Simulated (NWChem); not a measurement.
# doublet CH6FNSi+: levels of theory compared

Wanted: a comparison of 3 runs (UHF/cc-pVDZ, UPBE0/cc-pVDZ, UMP2/cc-pVDZ) of doublet CH6FNSi+. 

Program for the calculation: NWChem 7.3.0.

3 further runs of the same task are left out: 2 that didn't finish, 1 set aside as unsound or not needed.

## 1. The structure to begin with

CH6FNSi+: 10 atoms, total charge +1, spin state doublet. As SMILES of the parent species, `NC(F)[SiH3]`. The shape is that of a PBE0-D4/def2-TZVP optimisation. This is one conformer, not always the lowest. That shape belongs to the parent species and isn't relaxed for this state.

Bond lengths: N1–C2 1.404 Å, C2–F3 1.424 Å, C2–Si4 1.905 Å, N1–H5 1.010 Å, N1–H6 1.011 Å, C2–H7 1.095 Å, Si4–H8 1.488 Å, Si4–H9 1.485 Å, Si4–H10 1.484 Å. Some angles: N1–C2–F3 112.9°, N1–C2–Si4 111.4°, F3–C2–Si4 107.5°, N1–C2–H7 109.0°, F3–C2–H7 104.9°, Si4–C2–H7 111.0°, C2–N1–H5 113.5°, C2–N1–H6 113.8°, C2–Si4–H8 108.0°, C2–Si4–H9 109.4°.

## 2. The energy at UHF/cc-pVDZ (run 1)

input.nw reads:

```
start input
title "CH6FNSi hf"
memory stack 880 mb heap 220 mb global 1100 mb
charge 1

geometry units angstrom noautosym nocenter noautoz
   N     -0.709300     1.106200    -0.683700
   C      0.455500     0.478500    -0.215300
   F      1.309800     0.039200    -1.266300
   Si     0.043500    -1.040200     0.858700
   H     -1.314600     0.492200    -1.210300
   H     -0.533600     1.953500    -1.206700
   H      1.050900     1.206200     0.345400
   H     -0.942300    -1.872100     0.117600
   H     -0.551100    -0.588800     2.142400
   H      1.274200    -1.825900     1.121100
end

basis spherical bse
   N library cc-pVDZ
   C library cc-pVDZ
   F library cc-pVDZ
   Si library cc-pVDZ
   H library cc-pVDZ
end

scf
   doublet
   uhf
   thresh 1e-08
   maxiter 80
end

task scf energy
```

Run with:

```console
$ nwchem input.nw > input.out
```

Standard output:

```text
[...]
  functions       =    90
[...]
  wavefunction    = UHF
[...]
         Total SCF energy =   -483.835615417767
      One electron energy =  -1005.773815308276
      Two electron energy =    347.763060012456
 Nuclear repulsion energy =    174.175139878053
                       Sz =      0.5000
                 Sz(Sz+1) =      0.7500
                      S^2 =      0.7634
[...]
```

It took 3 min on 1 thread of AMD EPYC 7B13 (Zen 3), shared host; peak memory 0.099 GiB.

## 3. The energy at UPBE0/cc-pVDZ (run 2)

run.py reads:

```python
from ase import Atoms
from ase.calculators.nwchem import NWChem

mol = Atoms(['N', 'C', 'F', 'Si', 'H', 'H', 'H', 'H', 'H', 'H'], positions=[
    [-0.709300, 1.106200, -0.683700],
    [0.455500, 0.478500, -0.215300],
    [1.309800, 0.039200, -1.266300],
    [0.043500, -1.040200, 0.858700],
    [-1.314600, 0.492200, -1.210300],
    [-0.533600, 1.953500, -1.206700],
    [1.050900, 1.206200, 0.345400],
    [-0.942300, -1.872100, 0.117600],
    [-0.551100, -0.588800, 2.142400],
    [1.274200, -1.825900, 1.121100],
])

calc = NWChem(
    label='ch6fnsi',
    theory='dft',
    memory='2200 mb',
    basis='cc-pVDZ',
    basispar='spherical bse',
    charge=1,
    dft={'xc': 'pbe0', 'mult': '2', 'grid': 'fine', 'convergence': 'energy 1e-08', 'iterations': '100', 'mulliken': None},
    task='energy',
)
mol.calc = calc

print("Total energy (eV):", round(mol.get_potential_energy(), 6))
```

Run with:

```console
$ export ASE_NWCHEM_COMMAND="nwchem PREFIX.nwi > PREFIX.nwo"
$ python run.py
```

Standard output:

```text
Total energy (eV): -13199.90949
```

The calculator wrote ch6fnsi.nwi:

```
title "ch6fnsi"

permanent_dir ch6fnsi

scratch_dir ch6fnsi

start ch6fnsi

geometry units angstrom nocenter noautosym noautoz
  N  -7.0930000000000004e-01 1.1062000000000001e+00 -6.8369999999999997e-01
  C  4.5550000000000002e-01 4.7849999999999998e-01 -2.1529999999999999e-01
  F  1.3098000000000001e+00 3.9199999999999999e-02 -1.2663000000000000e+00
  Si 4.3499999999999997e-02 -1.0402000000000000e+00 8.5870000000000002e-01
  H  -1.3146000000000000e+00 4.9220000000000003e-01 -1.2102999999999999e+00
  H  -5.3359999999999996e-01 1.9535000000000000e+00 -1.2067000000000001e+00
  H  1.0508999999999999e+00 1.2061999999999999e+00 3.4539999999999998e-01
  H  -9.4230000000000003e-01 -1.8721000000000001e+00 1.1760000000000000e-01
  H  -5.5110000000000003e-01 -5.8879999999999999e-01 2.1423999999999999e+00
  H  1.2742000000000000e+00 -1.8259000000000001e+00 1.1211000000000000e+00
end

charge 1

memory 2200 mb

basis spherical bse noprint
   * library cc-pVDZ
end

dft
  xc pbe0
  mult 2
  grid fine
  convergence energy 1e-08
  iterations 100
  mulliken
end

task dft energy
```

ch6fnsi.nwo:

```text
Northwest Computational Chemistry Package (NWChem) 7.3.0
             --------------------------------------------------------

           Job information
           ---------------

    nwchem branch   = 7.3.0
    use scalapack   = T
    input           = ch6fnsi.nwi
    prefix          = ch6fnsi.
    data base       = ch6fnsi/ch6fnsi.db
    status          = startup
    nproc           =        1

           Memory information
           ------------------

[... 5 lines left out ...]
    hardfail = no
[... 40 lines left out ...]
            Nuclear Dipole moment (a.u.)
[... 89 lines left out ...]
          Convergence on density requested:  1.00D-05
[... 28 lines left out ...]
          Convergence aids based upon iterative change in
[... 31 lines left out ...]
 2-e energy   =     337.572038
[... 54 lines left out ...]
           Coulomb energy =      392.104205559744
[... 638 lines left out ...]
                     DFT Final Beta Molecular Orbital Analysis
[... 732 lines left out ...]
     Multipole analysis of the density
     ---------------------------------

     L   x y z        total         alpha         beta         nuclear
     -   - - -        -----         -----         ----         -------
     0   0 0 0      1.000000    -21.000000    -20.000000     42.000000

     1   1 0 0     -0.594573     -8.716587     -9.166333     17.288347
[... 8 lines of this table left out ...]
     2   0 0 2    -18.332790    -76.883023    -74.314179    132.864412

 Task  times  cpu:       81.0s     wall:       81.0s
 Total times  cpu:       81.0s     wall:       81.0s
```

It took 83 s on 1 thread of AMD EPYC 7B13 (Zen 3), shared host; peak memory 0.12 GiB.

## 4. The energy at UMP2/cc-pVDZ (run 3)

run.py reads:

```python
from ase import Atoms
from ase.calculators.nwchem import NWChem

atoms = Atoms('NCFSiHHHHHH', positions=[
    [-0.709300, 1.106200, -0.683700],
    [0.455500, 0.478500, -0.215300],
    [1.309800, 0.039200, -1.266300],
    [0.043500, -1.040200, 0.858700],
    [-1.314600, 0.492200, -1.210300],
    [-0.533600, 1.953500, -1.206700],
    [1.050900, 1.206200, 0.345400],
    [-0.942300, -1.872100, 0.117600],
    [-0.551100, -0.588800, 2.142400],
    [1.274200, -1.825900, 1.121100],
])

calc = NWChem(
    label='nw',
    theory='mp2',
    memory='2200 mb',
    basis='cc-pVDZ',
    basispar='spherical bse',
    charge=1,
    scf={'nopen': '1', 'uhf': None, 'thresh': '1e-08', 'maxiter': '80'},
    mp2={'freeze': 'core 8', 'tight': None},
    task='energy',
)
atoms.calc = calc

print(f"energy = {atoms.get_potential_energy():.6f} eV")
```

Run with:

```console
$ export ASE_NWCHEM_COMMAND="nwchem PREFIX.nwi > PREFIX.nwo"
$ python run.py
```

Standard output:

```text
energy = -13181.041532 eV
```

The calculator wrote nw.nwi:

```
title "nw"

permanent_dir nw

scratch_dir nw

start nw

geometry units angstrom nocenter noautosym noautoz
  N  -7.0930000000000004e-01 1.1062000000000001e+00 -6.8369999999999997e-01
  C  4.5550000000000002e-01 4.7849999999999998e-01 -2.1529999999999999e-01
  F  1.3098000000000001e+00 3.9199999999999999e-02 -1.2663000000000000e+00
  Si 4.3499999999999997e-02 -1.0402000000000000e+00 8.5870000000000002e-01
  H  -1.3146000000000000e+00 4.9220000000000003e-01 -1.2102999999999999e+00
  H  -5.3359999999999996e-01 1.9535000000000000e+00 -1.2067000000000001e+00
  H  1.0508999999999999e+00 1.2061999999999999e+00 3.4539999999999998e-01
  H  -9.4230000000000003e-01 -1.8721000000000001e+00 1.1760000000000000e-01
  H  -5.5110000000000003e-01 -5.8879999999999999e-01 2.1423999999999999e+00
  H  1.2742000000000000e+00 -1.8259000000000001e+00 1.1211000000000000e+00
end

charge 1

memory 2200 mb

basis spherical bse noprint
   * library cc-pVDZ
end

scf
  nopen 1
  uhf
  thresh 1e-08
  maxiter 80
end
mp2
  freeze core 8
  tight
end

task mp2 energy
```

nw.nwo:

```text
Northwest Computational Chemistry Package (NWChem) 7.3.0
             --------------------------------------------------------

           Job information
           ---------------

    nwchem branch   = 7.3.0
    use scalapack   = T
    input           = nw.nwi
    prefix          = nw.
    data base       = nw/nw.db
    status          = startup
    nproc           =        1

           Memory information
           ------------------

[... 5 lines left out ...]
    hardfail = no
[... 40 lines left out ...]
            Nuclear Dipole moment (a.u.)
[... 94 lines left out ...]
 2-e energy   =     337.572038
[... 18 lines left out ...]
  ga_iter_lsolve: convergence stagnant ... aborting solve
[... 13 lines left out ...]
      One electron energy =  -1005.773815308416
[... 9 lines left out ...]
          Final alpha eigenvalues
[... 313 lines left out ...]
                     UHF Final Beta Molecular Orbital Analysis
[... 355 lines left out ...]
          ---------------------------------------------------
                    Spin Component Scaled (SCS) MP2
          Same spin pairs                     -0.129851732175
          Same spin scaling factor             0.333333333333
          Opposite spin pairs                 -0.428878679681
          Opposite spin scaling fact.          1.200000000000
          SCS-MP2 correlation energy          -0.557938326343
          Total SCS-MP2 energy              -484.393553744148
          ---------------------------------------------------

 -----------------------
 Task  times  cpu:      205.0s     wall:      205.0s
 Total times  cpu:      205.1s     wall:      205.1s
```

Run time: 3.4 min. Hardware: 1 thread of AMD EPYC 7B13 (Zen 3), shared host; peak memory 0.23 GiB.

## 5. All runs side by side

| run | level | iteration cap | module | energy (Eh) | HOMO energy (eV) | LUMO energy (eV) | ⟨S²⟩ | wall time |
| --- | --- | --- | --- | --- | --- | --- | --- | --- |
| 1 | UHF/cc-pVDZ | 80 | scf | -483.835615 | -17.73 | -7.01 | 0.763 | 3 min |
| 2 | UPBE0/cc-pVDZ | 100 | dft | -485.087730 | -14.64 | -12.50 | 0.757 | 83 s |
| 3 | UMP2/cc-pVDZ | 80 | mp2 | -484.394346 | -17.73 | -7.01 | 0.763 | 3.4 min |

## 6. What came out

| quantity | value |
| --- | --- |
| run 3: total energy | -484.39435 Eh |
| run 3: HOMO energy (Hartree–Fock orbitals) (highest over α and β) | -17.73 eV |
| run 3: LUMO energy (Hartree–Fock orbitals) (lowest over α and β) | -7.01 eV |
| run 3: correlation energy (8 core orbitals frozen) | -558.7 mEh |
| run 3: ⟨S²⟩ of the reference determinant | 0.763 |

All runs together took 7.8 min, the longest 3.4 min.
